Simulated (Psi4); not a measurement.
# CAM-B3LYP/6-31G(d) (spherical functions) run of CH6ClNSi (SMILES C[SiH](N)Cl)

What is the energy change on altering one bond length of CH6ClNSi at CAM-B3LYP/6-31G* (spherical functions)? The job is set up through a QCSchema input.

The calculation is run with Psi4 1.11.

### 1 The molecule

The species is CH6ClNSi (10 atoms), meant as a singlet with charge 0. As SMILES, `C[SiH](N)Cl`. The coordinates come from a PBE0-D4/def2-TZVP relaxation. This is one conformer, not always the lowest.

Bond lengths: C1–Si2 1.853 Å, Si2–N3 1.706 Å, Si2–Cl4 2.081 Å, C1–H5 1.092 Å, C1–H6 1.092 Å, C1–H7 1.093 Å, Si2–H8 1.480 Å, N3–H9 1.008 Å, N3–H10 1.008 Å. Some angles: C1–Si2–N3 110.0°, C1–Si2–Cl4 106.9°, N3–Si2–Cl4 113.8°, C1–Si2–H8 113.9°, N3–Si2–H8 107.4°, Cl4–Si2–H8 105.0°, Si2–C1–H5 110.6°, Si2–C1–H6 110.4°, Si2–C1–H7 110.6°, Si2–N3–H9 120.0°.

### 2 The energy at CAM-B3LYP/6-31G(d) (spherical functions)

job.json reads:

```json
{
 "schema_name": "qcschema_input",
 "schema_version": 1,
 "molecule": {
  "schema_name": "qcschema_molecule",
  "schema_version": 2,
  "symbols": ["C", "Si", "N", "Cl", "H", "H", "H", "H", "H", "H"],
  "geometry": [-1.74667386, 1.814704, -0.81182634, -0.10506877, -1.20488938, -0.1387059, 2.26918313, -0.71658415, 1.98572421, 1.12419807, -2.63144363, -3.59199142, -3.25032893, 1.5297333, -2.19510587, -2.56908267, 2.58835787, 0.91651717, -0.42877886, 3.20176297, -1.59001556, -1.76972852, -3.19269229, 0.91198183, 3.49126902, 0.72300922, 1.73401269, 3.14204763, -2.20852292, 2.78507836],
  "molecular_charge": 0,
  "molecular_multiplicity": 1,
  "fix_symmetry": "c1"
 },
 "driver": "energy",
 "model": {
  "method": "cam-b3lyp",
  "basis": "6-31G*"
 },
 "keywords": {
  "puream": true,
  "e_convergence": 1e-09,
  "d_convergence": 1e-08,
  "scf_type": "pk",
  "dft_radial_points": 99,
  "dft_spherical_points": 590,
  "scf_properties": ["DIPOLE", "MULLIKEN_CHARGES", "LOWDIN_CHARGES"]
 }
}
```

The run is started by

```sh
$ psi4 --qcschema job.json -n 1 --memory 2200MB
```

stdout:

```text
[...]
  Running in c1 symmetry.
[...]
  Nuclear repulsion =  222.145996778772059
[...]
  Multiplicity = 1
[...]
  Nalpha       = 25
  Nbeta        = 25
[...]
    Number of basis functions: 76
[...]
   @RKS iter   1:  -845.89303137998809   -2.64375e-01   1.01913e-02 DIIS/ADIIS
[...]
   @RKS iter  11:  -846.17403665672396   -8.29914e-12   6.95892e-09 DIIS
[...]
    Orbital Energies [Eh]
    ---------------------
    Doubly Occupied:
       1A   -101.565983     2A    -66.228096     3A    -14.387763
       4A    -10.238602     5A     -9.501323     6A     -7.262377
       7A     -7.256957     8A     -7.256824     9A     -5.384130
      10A     -3.744677    11A     -3.742270    12A     -3.741099
      13A     -0.942134    14A     -0.884929    15A     -0.784757
      16A     -0.598193    17A     -0.569937    18A     -0.495005
      19A     -0.485662    20A     -0.456787    21A     -0.427918
      22A     -0.414498    23A     -0.373114    24A     -0.356110
      25A     -0.332031
[...]
  @RKS Final Energy:  -846.17403665672396
   => Energetics <=
    Nuclear Repulsion Energy =            222.1459967787720586
    One-Electron Energy =               -1608.6309399102583484
    Two-Electron Energy =                 588.4078390728387831
    DFT Exchange-Correlation Energy =     -48.0969325980764921
    Empirical Dispersion Energy =           0.0000000000000000
    VV10 Nonlocal Energy =                  0.0000000000000000
    Total Energy =                       -846.1740366567239562
[...]
 Multipole Moments:
 ------------------------------------------------------------------------------------
     Multipole            Electronic (a.u.)      Nuclear  (a.u.)        Total (a.u.)
 ------------------------------------------------------------------------------------
 L = 1.  Multiply by 2.5417464519 to convert [e a0] to [Debye]
 Dipole X            :          2.6397463           -2.4423036            0.1974427
 Dipole Y            :         -4.9691966            5.5045785            0.5353818
 Dipole Z            :         -5.1388788            5.8733932            0.7345144
 Magnitude           :                                                    0.9301230
[...]
  Mulliken Charges: (a.u.)
   Center  Symbol    Alpha    Beta     Spin     Total
       1     C     3.33508  3.33508  0.00000 -0.67016
       2    SI     6.66788  6.66788  0.00000  0.66424
       3     N     3.92228  3.92228  0.00000 -0.84456
       4    CL     8.65135  8.65135  0.00000 -0.30269
       5     H     0.40713  0.40713  0.00000  0.18573
       6     H     0.40912  0.40912  0.00000  0.18176
       7     H     0.41113  0.41113  0.00000  0.17773
       8     H     0.53513  0.53513  0.00000 -0.07025
       9     H     0.33157  0.33157  0.00000  0.33687
      10     H     0.32933  0.32933  0.00000  0.34134
[...]
```

The result, in JSON:

```text
{
 "driver": "energy",
 "model": {
  "method": "cam-b3lyp",
  "basis": "6-31G*"
 },
 "success": true,
 "return_result": -846.174036656724,
 "properties": {
  "calcinfo_nbasis": 76,
  "calcinfo_nmo": 76,
  "calcinfo_nalpha": 25,
  "calcinfo_nbeta": 25,
  "calcinfo_natom": 10,
  "nuclear_repulsion_energy": 222.14599677877206,
  "return_energy": -846.174036656724,
  "scf_one_electron_energy": -1608.6309399102583,
  "scf_two_electron_energy": 588.4078390728388,
  "scf_xc_energy": -48.09693259807649,
  "scf_dipole_moment": [0.19744268092286177, 0.535381824819714, 0.7345144128517385],
  "scf_total_energy": -846.174036656724,
  "scf_iterations": 11
 }
}
```

It took 29 s on 1 thread of Intel Xeon Platinum 8259CL at 2.50GHz (Skylake/Cascade Lake), shared host; peak memory 1.3 GiB.

### 3 The distorted shape

input.json reads:

```json
{
 "schema_name": "qcschema_input",
 "schema_version": 1,
 "molecule": {
  "schema_name": "qcschema_molecule",
  "schema_version": 2,
  "symbols": ["C", "Si", "N", "Cl", "H", "H", "H", "H", "H", "H"],
  "geometry": [-1.93108656, 2.02871359, -0.29377115, -0.28948148, -0.99087978, 0.37934929, 2.08477043, -0.50257455, 2.5037794, 1.12419807, -2.63144363, -3.59199142, -3.43474164, 1.74374289, -1.67705068, -2.75349537, 2.80236747, 1.43457236, -0.61319156, 3.41577257, -1.07196037, -1.95414122, -2.97868269, 1.43003702, 3.30685631, 0.93701881, 2.25206788, 2.95763492, -1.99451333, 3.30313355],
  "molecular_charge": 0,
  "molecular_multiplicity": 1,
  "fix_symmetry": "c1"
 },
 "driver": "energy",
 "model": {
  "method": "cam-b3lyp",
  "basis": "6-31G*"
 },
 "keywords": {
  "reference": "rks",
  "puream": true,
  "e_convergence": 1e-09,
  "d_convergence": 1e-08,
  "scf_type": "pk",
  "dft_radial_points": 99,
  "dft_spherical_points": 590
 }
}
```

The run is started by

```sh
$ psi4 --qcschema input.json -n 1 --memory 2200MB
```

stdout:

```text
[...]
  Running in c1 symmetry.
[...]
  Nuclear repulsion =  210.288818378948520
[...]
  Multiplicity = 1
[...]
  Nalpha       = 25
  Nbeta        = 25
[...]
    Number of basis functions: 76
[...]
   @RKS iter   1:  -845.88056986210006   -4.74115e-01   1.00746e-02 ADIIS/DIIS
[...]
   @RKS iter  11:  -846.15700911573788   -1.50067e-11   7.83334e-09 DIIS
[...]
    Orbital Energies [Eh]
    ---------------------
    Doubly Occupied:
       1A   -101.549057     2A    -66.250506     3A    -14.406117
       4A    -10.252251     5A     -9.479872     6A     -7.241639
       7A     -7.235739     8A     -7.235657     9A     -5.404235
      10A     -3.765103    11A     -3.762317    12A     -3.761079
      13A     -0.955662    14A     -0.840040    15A     -0.796756
      16A     -0.609663    17A     -0.584078    18A     -0.500298
      19A     -0.494193    20A     -0.461611    21A     -0.414578
      22A     -0.407937    23A     -0.352061    24A     -0.340566
      25A     -0.335988
[...]
  @RKS Final Energy:  -846.15700911573788
   => Energetics <=
    Nuclear Repulsion Energy =            210.2888183789485197
    One-Electron Energy =               -1584.9083648664800421
    Two-Electron Energy =                 576.5016258722675957
    DFT Exchange-Correlation Energy =     -48.0390885004738522
    Empirical Dispersion Energy =           0.0000000000000000
    VV10 Nonlocal Energy =                  0.0000000000000000
    Total Energy =                       -846.1570091157378783
[...]
 Multipole Moments:
 ------------------------------------------------------------------------------------
     Multipole            Electronic (a.u.)      Nuclear  (a.u.)        Total (a.u.)
 ------------------------------------------------------------------------------------
 L = 1.  Multiply by 2.5417464519 to convert [e a0] to [Debye]
 Dipole X            :          2.7045149           -2.7014906            0.0030243
 Dipole Y            :         -4.9843954            5.8053630            0.8209676
 Dipole Z            :         -5.2532666            6.6015055            1.3482389
 Magnitude           :                                                    1.5785262
[...]
```

The result, in JSON:

```text
{
 "driver": "energy",
 "model": {
  "method": "cam-b3lyp",
  "basis": "6-31G*"
 },
 "success": true,
 "return_result": -846.1570091157379,
 "properties": {
  "calcinfo_nbasis": 76,
  "calcinfo_nmo": 76,
  "calcinfo_nalpha": 25,
  "calcinfo_nbeta": 25,
  "calcinfo_natom": 10,
  "nuclear_repulsion_energy": 210.28881837894852,
  "return_energy": -846.1570091157379,
  "scf_one_electron_energy": -1584.90836486648,
  "scf_two_electron_energy": 576.5016258722676,
  "scf_xc_energy": -48.03908850047385,
  "scf_dipole_moment": [0.0030243043765176836, 0.8209676094271874, 1.3482388705489576],
  "scf_total_energy": -846.1570091157379,
  "scf_iterations": 11
 }
}
```

Run time: 26 s. Hardware: 1 thread of Intel Xeon Platinum 8259CL at 2.50GHz (Skylake/Cascade Lake), shared host; peak memory 1.3 GiB.

### 4 Results

Level: CAM-B3LYP/6-31G* (spherical functions).

| quantity | value |
| --- | --- |
| first shape: total energy | -846.17404 Eh |
| first shape: dipole moment | 2.36 D |
| first shape: HOMO energy | -9.04 eV |
| first shape: LUMO energy | 2.52 eV |
| first shape: HOMO–LUMO gap | 11.55 eV |
| distorted shape: total energy | -846.15701 Eh |
| distorted shape: dipole moment | 4.01 D |
| distorted shape: HOMO energy | -9.14 eV |
| distorted shape: LUMO energy | 1.23 eV |
| distorted shape: HOMO–LUMO gap | 10.38 eV |
| energy change with the Si2–Cl4 bond stretched from 2.081 to 2.394 Å | 0.463 eV |

**Reading.** With the Si2–Cl4 bond stretched from 2.081 to 2.394 Å the energy rises by 0.46 eV (44.7 kJ/mol). The first shape isn't relaxed at this level, so the change isn't measured from a minimum.
